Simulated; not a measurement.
# MoTe2: the cell at several levels of theory, part 2 of 3

Plane waves. The steps go on from the part before.

### 3 r2SCAN: cell and atoms

The cell of step 2 is the starting point.

input.yaml reads:

```yaml
crystal:
  lattice:
    - [3.5550790444, 0.0, 0.0]
    - [-1.7775395222, 3.0787887649, 0.0]
    - [0.0, 0.0, 31.5341825584]
  atoms:
    - { symbol: Mo, position: [0.3333333333, 0.6666666667, 0.2854045759] }
    - { symbol: Te, position: [0.6666666667, 0.3333333333, 0.3427368186] }
    - { symbol: Te, position: [0.6666666667, 0.3333333333, 0.2280723333] }
  periodic: [true, true, false]
kpoints:
  mp_grid: { grid: [12, 12, 1] }
hamiltonian:
  xc: r2scan
scf:
  occupations: { method: fermi_dirac, width: 0.02 }
relax:
  f_tol: 0.005
  cell: {}
```

Standard output:

```text
GPUs: using 1 of 1 available (devices: 1).
Engine: dft, x86_64-unknown-linux-gnu
Pseudopotentials: kind: paw
Pseudopotential: Mo, paw, valence charge 14, recommended cutoff 500 eV (meta_gga), Mo.paw
Pseudopotential: Te, paw, valence charge 16, recommended cutoff 500 eV (meta_gga), Te.paw
Functional definition: r2SCAN
  parameter k0 = 0.174
  parameter k1 = 0.065
  parameter a1 = 4.9479
  exchange = r2scan_x(k0 = k0, k1 = k1, a1 = a1)
  correlation = r2scan_c
device memory: the entry about to start is reckoned to put 3.3 GiB on a device that reports 68.3 GiB free (of which the cap on the GPU budget leaves the run 18.0 GiB)
GPU: NVIDIA H100 80GB HBM3 (CUDA)
GPU FFT provider: cuFFT
GPU device: 0
GPU libraries: cuBLAS 13.8.2, cuFFT 12.4.0, cuSOLVER 12.3.4
Crystal: 3 atoms, lattice volume = 345.152 Å³
Basis set: ecut = 500 eV, 8887 PW (Γ), exchange–correlation on 108×108×960 points (64 copies of the dense FFT grid, shifted against one another)
Bands: 28, of which v1, the nominal top of the filled ones, is band 23 counted from 1 (22 counted from 0)
Symmetry: 12 space group operations
Space group: P-6m2 (ITA 187), of the structure as read, at distance tolerance 7.0e-5 Å
k-points: 19 of 144 (time reversal used)
Non-local potential: Mo, projectors of the file, l = 0: 3, l = 1: 2, l = 2: 2, l = 3: 1
Non-local potential: Te, projectors of the file, l = 0: 2, l = 1: 2, l = 2: 2, l = 3: 2
PAW form: soft (Blöchl's): semilocal exchange-correlation on the pseudo side does not see the compensation charge
PAW frozen core: Mo, regenerated for the run's functional (the file was generated under x = pbe(κ = 0.804, μ = 0.2195149727645171), c = pbe(β = 0.06672455060314922))
PAW frozen core: Te, regenerated for the run's functional (the file was generated under x = pbe(κ = 0.804, μ = 0.2195149727645171), c = pbe(β = 0.06672455060314922))
PAW one-centre angular grid: Mo, 590 points (default); XC on 160 Gauss nodes
PAW one-centre angular grid: Te, 590 points (default); XC on 160 Gauss nodes
Initial density: superposition of atomic densities (neutral atoms: chi_scale 0, normalization atom), corrected by the library's trained network
Initial wavefunctions: pseudopotential atomic-orbital guess
GPU buffer pool allocated for 174960 grid points (all kernels)
GPU transforms: local potential: pruned to the plane-wave sphere, on 25×25×240; band sums: pruned to the plane-wave sphere, on 27×27×240
Functional: x = r2scan, c = r2scan; τ floored in thin density (d = 2e-4 eV/Å³)
SCF iter   1: F=—  HF=-18958.057205 eV  |F-HF|=—  |Δ(HF+E_count)|=         —  Δρ=3.87e-3  dr2=9.99e-2  dr2_τ=1.97e-2  ethr=1.77e-3  ⟨swp⟩=18.4  Hψ=4271  notcnv=0
preconditioner: auto → Resta (q_TF=auto, 1.950 Å⁻¹)  ε∞=2.2  [insulator: Δε(μ)=1.149 eV  Ē_g=7.609 eV  σ=0.020 eV  W_gap=1.00  n_scr=18 (ndim 8)  ℏωp=8.5 eV  f_vac=0.755  D(μ)=0.00/eV (n_scr^D=0)  ε∞_Penn≈2.2  vacuum switching on, ρ_ref=4.2e-3 e/Å³]
SCF iter   2: F=—  HF=-18958.104729 eV  |F-HF|=—  |Δ(HF+E_count)|=   4.75e-2  Δρ=4.45e-3  dr2=2.12e-1  dr2_τ=1.52e-2  ethr=2.17e-4  ⟨swp⟩=4.1  Hψ=1260  notcnv=0  defer=19
SCF iter   3: F=—  HF=-18958.082126 eV  |F-HF|=—  |Δ(HF+E_count)|=   2.26e-2  Δρ=1.74e-3  dr2=9.58e-3  dr2_τ=1.92e-4  ethr=2.17e-4  ⟨swp⟩=3.0  Hψ=771  notcnv=0  defer=19
SCF iter   4: F=—  HF=-18958.087096 eV  |F-HF|=—  |Δ(HF+E_count)|=   4.97e-3  Δρ=3.51e-4  dr2=7.43e-4  dr2_τ=1.37e-4  ethr=2.08e-5  ⟨swp⟩=4.7  Hψ=1374  notcnv=0  defer=19
SCF iter   5: F=—  HF=-18958.087119 eV  |F-HF|=—  |Δ(HF+E_count)|=   2.32e-5  Δρ=1.08e-4  dr2=2.68e-5  dr2_τ=5.87e-6  ethr=1.62e-6  ⟨swp⟩=3.9  Hψ=1215  notcnv=0  defer=19
SCF iter   6: F=—  HF=-18958.087084 eV  |F-HF|=—  |Δ(HF+E_count)|=   3.51e-5  Δρ=4.05e-5  dr2=4.17e-6  dr2_τ=1.92e-7  ethr=5.83e-8  ⟨swp⟩=3.7  Hψ=1165  notcnv=0  defer=19
SCF iter   7: F=—  HF=-18958.087089 eV  |F-HF|=—  |Δ(HF+E_count)|=   4.64e-6  Δρ=1.14e-5  dr2=2.69e-7  dr2_τ=5.80e-8  ethr=9.06e-9  ⟨swp⟩=3.9  Hψ=1182  notcnv=0  defer=19
SCF iter   8: F=-18958.087089 eV  HF=-18958.087089 eV  |F-HF|=1.39e-8  |Δ(HF+E_count)|=   4.04e-7  Δρ=1.52e-6  dr2=6.80e-9  dr2_τ=2.05e-10  ethr=2.17e-10  ⟨swp⟩=7.8  Hψ=2531  notcnv=0
SCF 1 converged in 8 iterations: F = -18958.087089 eV  dr2 = 6.80e-9
relax step   1: F+E_penalty+E_count = -18958.08708916 eV  Δ(F+E_penalty+E_count) = +0.000e0 eV  max|allowed force component| = 2.312e-1 eV/Å  Δτ_max = 0.0000 Å  P = -0.238 N/m  Ω = 345.152 Å³  fix = [c, alpha, beta]  reactions: c +0.000 N/m  (8 SCF iters, dr2 threshold 1.00e-7 eV, accepted)
device memory: the entry about to start is reckoned to put 3.3 GiB (of the 3.3 GiB reckoned in all, the device holds 0.1 GiB already) on a device that reports 75.4 GiB free (of which the cap on the GPU budget leaves the run 17.9 GiB)
GPU: NVIDIA H100 80GB HBM3 (CUDA)
GPU FFT provider: cuFFT
GPU device: 0
GPU libraries: cuBLAS 13.8.2, cuFFT 12.4.0, cuSOLVER 12.3.4
Crystal: 3 atoms, lattice volume = 348.347 Å³
Basis set: ecut = 500 eV, 8947 PW (Γ), exchange–correlation on 108×108×960 points (64 copies of the dense FFT grid, shifted against one another)
Initial density: handed on by an earlier stage of this run
Initial wavefunctions: those handed on with the density
GPU buffer pool allocated for 174960 grid points (all kernels)
GPU transforms: local potential: pruned to the plane-wave sphere, on 25×25×240; band sums: pruned to the plane-wave sphere, on 27×27×240
iter 1 solved again at ethr=5.33e-5 eV; its pass at ethr=3.10e-3 eV (dr2=2.45e-2 eV) is discarded
SCF iter   1: F=—  HF=-18957.980756 eV  |F-HF|=—  |Δ(HF+E_count)|=         —  Δρ=2.35e-3  dr2=2.57e-2  dr2_τ=8.78e-2  ethr=5.33e-5  ⟨swp⟩=3.3  Hψ=4098  notcnv=0
preconditioner: auto → Resta (q_TF=auto, 1.947 Å⁻¹)  ε∞=2.2  [insulator: Δε(μ)=1.018 eV  Ē_g=7.684 eV  σ=0.020 eV  W_gap=1.00  n_scr=18 (ndim 8)  ℏωp=8.4 eV  f_vac=0.758  D(μ)=0.00/eV (n_scr^D=0)  ε∞_Penn≈2.2  vacuum switching on, ρ_ref=4.3e-3 e/Å³]
SCF iter   2: F=—  HF=-18958.057181 eV  |F-HF|=—  |Δ(HF+E_count)|=   7.64e-2  Δρ=1.75e-3  dr2=2.82e-2  dr2_τ=2.93e-3  ethr=5.33e-5  ⟨swp⟩=5.1  Hψ=1195  notcnv=0
SCF iter   3: F=—  HF=-18958.054437 eV  |F-HF|=—  |Δ(HF+E_count)|=   2.74e-3  Δρ=9.29e-4  dr2=2.79e-3  dr2_τ=8.52e-5  ethr=5.33e-5  ⟨swp⟩=3.7  Hψ=861  notcnv=0
SCF iter   4: F=—  HF=-18958.054619 eV  |F-HF|=—  |Δ(HF+E_count)|=   1.82e-4  Δρ=3.49e-4  dr2=4.15e-4  dr2_τ=3.58e-5  ethr=6.07e-6  ⟨swp⟩=3.3  Hψ=1232  notcnv=0
SCF iter   5: F=—  HF=-18958.054820 eV  |F-HF|=—  |Δ(HF+E_count)|=   2.00e-4  Δρ=7.18e-5  dr2=1.87e-5  dr2_τ=2.52e-6  ethr=9.01e-7  ⟨swp⟩=3.3  Hψ=1041  notcnv=0
SCF iter   6: F=—  HF=-18958.054944 eV  |F-HF|=—  |Δ(HF+E_count)|=   1.24e-4  Δρ=2.10e-5  dr2=1.69e-6  dr2_τ=3.52e-8  ethr=4.06e-8  ⟨swp⟩=3.2  Hψ=964  notcnv=0
SCF iter   7: F=-18958.054947 eV  HF=-18958.054947 eV  |F-HF|=4.52e-8  |Δ(HF+E_count)|=   3.01e-6  Δρ=5.74e-6  dr2=1.56e-7  dr2_τ=9.63e-9  ethr=6.52e-10  ⟨swp⟩=7.9  Hψ=2526  notcnv=0
SCF 2 converged in 7 iterations: F = -18958.054947 eV  dr2 = 1.56e-7
relax step   2: F+E_penalty+E_count = -18958.05494714 eV  Δ(F+E_penalty+E_count) = +3.214e-2 eV  max|allowed force component| = 7.426e-1 eV/Å  Δτ_max = 0.0713 Å  P = +1.063 N/m  Ω = 348.347 Å³  energy of the carried Pulay correction = -1.393e-4 eV  fix = [c, alpha, beta]  (7 SCF iters, dr2 threshold 3.00e-7 eV, rejected (line search))
device memory: the entry about to start is reckoned to put 3.3 GiB (of the 3.3 GiB reckoned in all, the device holds 0.1 GiB already) on a device that reports 75.4 GiB free (of which the cap on the GPU budget leaves the run 17.9 GiB)
GPU: NVIDIA H100 80GB HBM3 (CUDA)
GPU FFT provider: cuFFT
GPU device: 0
GPU libraries: cuBLAS 13.8.2, cuFFT 12.4.0, cuSOLVER 12.3.4
Crystal: 3 atoms, lattice volume = 346.274 Å³
Basis set: ecut = 500 eV, 8911 PW (Γ), exchange–correlation on 108×108×960 points (64 copies of the dense FFT grid, shifted against one another)
GPU buffer pool allocated for 174960 grid points (all kernels)
GPU transforms: local potential: pruned to the plane-wave sphere, on 25×25×240; band sums: pruned to the plane-wave sphere, on 27×27×240
iter 1 solved again at ethr=2.65e-5 eV; its pass at ethr=3.10e-3 eV (dr2=1.22e-2 eV) is discarded
SCF iter   1: F=—  HF=-18958.081003 eV  |F-HF|=—  |Δ(HF+E_count)|=         —  Δρ=1.64e-3  dr2=1.17e-2  dr2_τ=4.95e-2  ethr=2.65e-5  ⟨swp⟩=3.5  Hψ=3884  notcnv=0
preconditioner: auto → Resta (q_TF=auto, 1.949 Å⁻¹)  ε∞=2.2  [insulator: Δε(μ)=1.142 eV  Ē_g=7.627 eV  σ=0.020 eV  W_gap=1.00  n_scr=18 (ndim 8)  ℏωp=8.5 eV  f_vac=0.754  D(μ)=0.00/eV (n_scr^D=0)  ε∞_Penn≈2.2  vacuum switching on, ρ_ref=4.2e-3 e/Å³]
SCF iter   2: F=—  HF=-18958.091340 eV  |F-HF|=—  |Δ(HF+E_count)|=   1.03e-2  Δρ=1.07e-3  dr2=8.76e-3  dr2_τ=1.00e-3  ethr=2.54e-5  ⟨swp⟩=4.7  Hψ=1203  notcnv=0
SCF iter   3: F=—  HF=-18958.091114 eV  |F-HF|=—  |Δ(HF+E_count)|=   2.26e-4  Δρ=7.63e-4  dr2=3.06e-3  dr2_τ=1.32e-4  ethr=1.90e-5  ⟨swp⟩=3.4  Hψ=895  notcnv=0
SCF iter   4: F=—  HF=-18958.091188 eV  |F-HF|=—  |Δ(HF+E_count)|=   7.40e-5  Δρ=3.38e-4  dr2=3.98e-4  dr2_τ=7.14e-6  ethr=6.66e-6  ⟨swp⟩=2.5  Hψ=805  notcnv=0
SCF iter   5: F=—  HF=-18958.090892 eV  |F-HF|=—  |Δ(HF+E_count)|=   2.96e-4  Δρ=9.15e-5  dr2=3.95e-5  dr2_τ=3.94e-7  ethr=8.66e-7  ⟨swp⟩=2.3  Hψ=775  notcnv=0
SCF iter   6: F=—  HF=-18958.090899 eV  |F-HF|=—  |Δ(HF+E_count)|=   6.57e-6  Δρ=1.34e-5  dr2=9.35e-7  dr2_τ=2.28e-8  ethr=8.60e-8  ⟨swp⟩=3.2  Hψ=1032  notcnv=0
SCF iter   7: F=—  HF=-18958.091129 eV  |F-HF|=—  |Δ(HF+E_count)|=   2.30e-4  Δρ=4.12e-6  dr2=1.72e-7  dr2_τ=6.44e-9  ethr=2.03e-9  ⟨swp⟩=3.3  Hψ=1143  notcnv=0
SCF iter   8: F=—  HF=-18958.091129 eV  |F-HF|=—  |Δ(HF+E_count)|=   9.67e-8  Δρ=1.23e-6  dr2=7.91e-9  dr2_τ=4.23e-10  ethr=3.74e-10  ⟨swp⟩=3.0  Hψ=862  notcnv=0
SCF iter   9: F=—  HF=-18958.091129 eV  |F-HF|=—  |Δ(HF+E_count)|=   4.37e-9  Δρ=2.81e-7  dr2=8.06e-10  dr2_τ=1.10e-11  ethr=1.72e-11  ⟨swp⟩=3.6  Hψ=1217  notcnv=0
SCF iter  10: F=-18958.091129 eV  HF=-18958.091129 eV  |F-HF|=1.60e-10  |Δ(HF+E_count)|=  4.15e-10  Δρ=4.86e-8  dr2=1.11e-11  dr2_τ=2.88e-13  ethr=1.00e-12  ⟨swp⟩=9.1  Hψ=4183  notcnv=0
SCF 3 converged in 10 iterations: F = -18958.091129 eV  dr2 = 1.11e-11
relax step   3: F+E_penalty+E_count = -18958.09112894 eV  Δ(F+E_penalty+E_count) = -4.040e-3 eV  max|allowed force component| = 1.455e-2 eV/Å  Δτ_max = 0.0177 Å  P = -0.011 N/m  Ω = 346.274 Å³  energy of the carried Pulay correction = -4.903e-5 eV  fix = [c, alpha, beta]  reactions: c -0.000 N/m  (10 SCF iters, accepted)
[... 16 lines left out ...]
relax step   4: F+E_penalty+E_count = -18958.09114121 eV  Δ(F+E_penalty+E_count) = -1.226e-5 eV  max|allowed force component| = 4.205e-4 eV/Å  Δτ_max = 0.0012 Å  P = +0.002 N/m  Ω = 346.373 Å³  energy of the carried Pulay correction = -5.337e-5 eV  fix = [c, alpha, beta]  reactions: c +0.000 N/m  (5 SCF iters, dr2 threshold 1.32e-8 eV, accepted)
device memory: the entry about to start is reckoned to put 3.3 GiB on a device that reports 74.8 GiB free (of which the cap on the GPU budget leaves the run 18.0 GiB)
GPU: NVIDIA H100 80GB HBM3 (CUDA)
GPU FFT provider: cuFFT
GPU device: 0
GPU libraries: cuBLAS 13.8.2, cuFFT 12.4.0, cuSOLVER 12.3.4
Initial wavefunctions: pseudopotential atomic-orbital guess (no wavefunctions were taken with the density)
GPU buffer pool allocated for 174960 grid points (all kernels)
GPU transforms: local potential: pruned to the plane-wave sphere, on 25×25×240; band sums: pruned to the plane-wave sphere, on 27×27×240
iter 1 solved again at ethr=1.05e-7 eV; its pass at ethr=3.10e-3 eV (dr2=4.85e-5 eV) is discarded
SCF iter   1: F=—  HF=-18958.090967 eV  |F-HF|=—  |Δ(HF+E_count)|=         —  Δρ=1.08e-5  dr2=1.68e-8  dr2_τ=2.80e-8  ethr=1.05e-7  ⟨swp⟩=7.5  Hψ=6831  notcnv=0
eigensolver tolerance schedule: the retry pair's looser diagonalisation over-reported the residual by 2890.57 of it (diagonalisation noise at 0.11 of the residual, at the tolerance the schedule requests for it); recorded, not acted on — ethr = c·dr2/N_el stays at c = 1.0e-1
preconditioner: auto → Resta (q_TF=auto, 1.949 Å⁻¹)  ε∞=2.2  [insulator: Δε(μ)=1.121 eV  Ē_g=7.617 eV  σ=0.020 eV  W_gap=1.00  n_scr=18 (ndim 8)  ℏωp=8.5 eV  f_vac=0.754  D(μ)=0.00/eV (n_scr^D=0)  ε∞_Penn≈2.2  vacuum switching on, ρ_ref=4.2e-3 e/Å³]
SCF iter   2: F=—  HF=-18958.091122 eV  |F-HF|=—  |Δ(HF+E_count)|=   1.55e-4  Δρ=5.52e-6  dr2=1.11e-8  dr2_τ=3.89e-8  ethr=3.65e-11  ⟨swp⟩=5.8  Hψ=1921  notcnv=0
SCF iter   3: F=—  HF=-18958.091160 eV  |F-HF|=—  |Δ(HF+E_count)|=   3.80e-5  Δρ=3.03e-6  dr2=8.90e-9  dr2_τ=6.48e-9  ethr=2.41e-11  ⟨swp⟩=4.7  Hψ=1435  notcnv=0
SCF iter   4: F=—  HF=-18958.091188 eV  |F-HF|=—  |Δ(HF+E_count)|=   2.83e-5  Δρ=3.25e-7  dr2=2.98e-9  dr2_τ=7.44e-11  ethr=1.94e-11  ⟨swp⟩=4.7  Hψ=1496  notcnv=0
SCF iter   5: F=—  HF=-18958.091188 eV  |F-HF|=—  |Δ(HF+E_count)|=   5.57e-8  Δρ=2.36e-7  dr2=1.27e-9  dr2_τ=1.76e-11  ethr=6.47e-12  ⟨swp⟩=3.1  Hψ=894  notcnv=0
SCF iter   6: F=—  HF=-18958.091188 eV  |F-HF|=—  |Δ(HF+E_count)|=   3.23e-8  Δρ=9.46e-8  dr2=4.61e-11  dr2_τ=7.00e-12  ethr=2.77e-12  ⟨swp⟩=3.8  Hψ=931  notcnv=0
iter 7 met the thresholds in force, and the SCF goes on: an eigenvalue changes by 1.23 meV, over its tolerance of 1.01 meV (output.eigenvalues, Limitations)
SCF iter   7: F=-18958.091188 eV  HF=-18958.091188 eV  |F-HF|=4.06e-9  |Δ(HF+E_count)|=  5.17e-10  Δρ=5.12e-8  dr2=3.47e-12  dr2_τ=1.25e-12  ethr=1.00e-12  ⟨swp⟩=15.2  Hψ=3935  notcnv=0
SCF iter   8: F=-18958.091188 eV  HF=-18958.091188 eV  |F-HF|=3.64e-10  |Δ(HF+E_count)|=   3.50e-9  Δρ=7.74e-9  dr2=4.32e-13  dr2_τ=1.81e-14  ethr=1.00e-12  ⟨swp⟩=8.7  Hψ=3052  notcnv=0
SCF 5 converged in 8 iterations: F = -18958.091188 eV  dr2 = 4.32e-13
relax step   5: F+E_penalty+E_count = -18958.09118849 eV  Δ(F+E_penalty+E_count) = -4.728e-5 eV  max|allowed force component| = 4.001e-4 eV/Å  Δτ_max = 0.0000 Å  P = +0.002 N/m  Ω = 346.373 Å³  fix = [c, alpha, beta]  reactions: c +0.000 N/m  stress off target by 2.00e-3 N/m on what of the cell is left free  SCF on the basis re-selected at this cell (its energy is not comparable with the rows above)  (8 SCF iters)
basis re-selected at this cell: Δ(F+E_penalty+E_count) = -4.728e-5 eV, ΔP = +0.000 N/m vs the last step (what re-selecting the basis moved, of the pressure what is left beyond the Pulay correction that the steps carried, after the strain that the cell walked since its last selection, with what the two solves' SCF thresholds leave and, on support functions, any second-order correction that the steps lacked; it is no measure of the basis error at this ecutwfc). This SCF's stress stands 2.00e-3 N/m from its target on what of the cell is left free (relax.cell.stress_2d_tol is 5.00e-2 N/m) and its largest allowed force component is 4.00e-4 eV/Å (relax.f_tol is 5.00e-3 eV/Å): within both
SCF converged after 8 iterations
an eigenvalue changed by more than its tolerance at an iteration that met the thresholds in force, so the SCF went on 1 time: the last check found none over its tolerance
Free energy (F): -18958.091188 eV
Harris-Foulkes:  -18958.091188 eV  (|F-HF|=3.64e-10)
Internal energy: -18958.091188 eV  (E = F + TS)
E sigma→0 (E₀):  -18958.091188 eV
Fermi energy:    -4.491686 eV
--- Per-component energies (eV) ---
  E_band       = -1402.217406
  E_kinetic    = 801.809452
  E_local      = -109011.545009  (includes V_loc(G=0)·N_el)
  E_nonlocal   = -476.822285
  E_hartree    = 54331.000496
  E_xc         = -408.737336
  E_vxc        = -479.457479  (∫ρ·V_xc dr)
  E_paw        = -12591.202195  (= ΣΔE_a)
  E_vpaw       = -928.948857  (= ΣTr[D̂ρ^β])
  E_aug_tail   = -0.000077  (compensation charges beyond the density's cutoff)
  E_vtau       = 30.745696  (kinetic-family band-sum trace: ∫τ·v_τ [+ j·A + Jᵃ·Aᵃ] dr)
  E_ewald      = 48397.057259
  E_core_change = 0.348507  (= ΣΔE_core)
  E_smearing   = -0.000000  (= −TS)
  E_closure    = -0.000000  (closes the sum)
  Σ components = -18958.091188   (vs F -18958.091188, Δ=0.00e0)
--- Forces (eV/Å), atoms counted from 1 ---
  atom   1  Mo     0.00000000    -0.00000000    -0.00000000
  atom   2  Te     0.00000000     0.00000000     0.00040011
  atom   3  Te     0.00000000     0.00000000    -0.00040011
  max |Σ_I F_I| component: 9.25e-18 eV/Å
--- 2D stress c σ (N/m, compression-positive) ---
        0.002000      -0.000000      -0.000000
        0.000000       0.002000      -0.000000
       -0.000000      -0.000000       0.000000
  P = ½ c Tr σ = 0.0020 N/m
--- Band table (eV; the first three rows and the last of 19) ---
  k-point 0: bands = ["-67.7147", "-42.4732", "-42.4732", "-42.4547", "-42.4547", "-42.3961", "-42.3961", "-42.3819", "-42.3819", "-42.3657", "-42.3548", "-41.1172", "-40.9963", "-40.9963", "-18.1544", "-17.1027", "-10.2288", "-6.8777", "-6.8777", "-6.8096", "-6.0633", "-6.0633", "-5.4605", "-1.8935 (-1.8935°)", "-1.8935 (-1.8935°)", "-1.5817", "-1.5817", "-0.2684"]
  k-point 1: bands = ["-67.7141", "-42.4721", "-42.4716", "-42.4563", "-42.4533", "-42.3968", "-42.3965", "-42.3843", "-42.3820", "-42.3651", "-42.3541", "-41.1114", "-41.0058", "-40.9978", "-18.0560", "-17.0357", "-10.1234", "-7.0913", "-7.0363", "-6.7985", "-6.1957", "-5.9426", "-5.4768", "-2.2457", "-2.0915", "-1.8020 (-1.8020°)", "-1.7936", "-0.1210"]
  k-point 2: bands = ["-67.7125", "-42.4690", "-42.4673", "-42.4613", "-42.4496", "-42.3988", "-42.3973", "-42.3902", "-42.3824", "-42.3636", "-42.3519", "-41.0960", "-41.0315", "-41.0020", "-17.7706", "-16.8414", "-9.8337", "-7.6638", "-7.4973", "-6.5742", "-6.5207", "-5.9470", "-5.5801", "-2.9146", "-2.6999", "-2.2835", "-1.5999", "0.1967"]
  k-point 18: bands = ["-67.7049", "-42.4837", "-42.4547", "-42.4430", "-42.4423", "-42.4202", "-42.4028", "-42.3877", "-42.3875", "-42.3607", "-42.3423", "-41.1162", "-41.0601", "-41.0244", "-15.8209", "-15.5423", "-9.7344", "-9.6113", "-8.9836", "-8.1844", "-8.1145", "-6.8908", "-5.0522", "-3.9313", "-2.9692", "-2.4051", "-0.7768", "0.3166"]
  ° read free of the cell's end (the report's vacuum.weakly_bound_levels)
--- Relaxed structure (4 steps of the walk, 3 accepted, 1 SCFs on fresh bases) ---
  F+E_penalty+E_count = -18958.09118849 eV   max|allowed force component| = 4.001e-4 eV/Å   (the final SCF, on the basis selected at the relaxed cell)
  cell:  # Å, volume = 346.3732 Å³
    - [3.5613611594075985, 6.974548732538876e-19, 8.584724103300245e-130]
    - [-1.7806805797037992, 3.084229236098182, 2.5439503216116866e-130]
    - [7.614802757028086e-129, 7.002023810856176e-129, 31.5341825584]
  atoms:
    - { symbol: Mo, position: [0.33333333333333337, 0.6666666666666667, 0.28540457593333335] }
    - { symbol: Te, position: [0.6666666666666666, 0.33333333333333337, 0.3421377290660953] }
    - { symbol: Te, position: [0.6666666666666666, 0.33333333333333337, 0.22867142280057137] }
Placement plan
  configuration  device+cpu-analysis
  routing        request  (explicit front-end backend request)
  backend        cuda
  device         0  NVIDIA H100 80GB HBM3
  GPUs           using 1 of 1 available (devices: 1)
  precision      basis.precision auto
  lane           unpolarized · complex
  threads        3 (unpinned: --pin off)
  calibration    none: no built-in memory-bandwidth figures match this CPU's name
  slots          1 (one a pencil batch), allotted ahead of the run's memory admissions
  pencils        in batches of 32, up to order 112
  max ram        36.90 GiB (override, f = 0.88, none typed); plans aim at 33.54 GiB
  max vram       18.00 GiB (override)
  phases
    scf            device
    dense_eigh     device
    forces_stress  device
  fallbacks
    density_cutoff_stress        host — no device kernel
    force_stress_xc_reevaluation host — on the device where it can take copies there, else on the host; finer_xc_grid_close says which and why
    other_force_stress_terms     host — no device kernel
  kind                      count      payload host-blocked
  setup_upload                 11     39.1 MiB       0.009s
  buffer_upload              5649     1.05 GiB       0.605s
  buffer_download             630    187.0 MiB       0.169s
  xc_evaluation               356    230.7 MiB       1.123s
  one_centre_xc                88      7.2 MiB       0.010s
  density_spectrum_g0          45        720 B       0.079s
  norm_readback              2037     13.8 MiB       1.046s
  ritz_readback               123      1.2 MiB       0.078s
  host_view                   132      1.4 MiB       0.012s
  aug_readback                115      6.0 MiB       0.046s
  total                      9186     1.53 GiB       3.176s
Peak device memory allocated by the engine, per device (the device's total in use is higher: libraries, any emulation workspace, the driver and other processes add to it):
  device         0  2.51 GiB
```

Wall time 21 s (1 × GPU with 3 threads of an x86-64 CPU, shared host); peak host memory 1.3 GiB.

Step by step:

```csv
step,energy change (meV/atom),largest force (eV/Å)
1,0.0,0.2312
2,10.7,0.7426
3,-1.3,0.0146
4,-1.4,0.0004
5,-1.4,0.0004
```

The table lists every geometry solved, with passes on a fresh basis, whose energies don't compare exactly with the rows above.

```
                       before  after    change
                a (Å)   3.555  3.561   +0.18 %
       area (Å²/atom)   3.648  3.661   +0.35 %
shortest distance (Å)   2.735  2.726   -0.36 %
        thickness (Å)   3.616  3.578  -0.038 Å
```

[end of part 2 of 3]
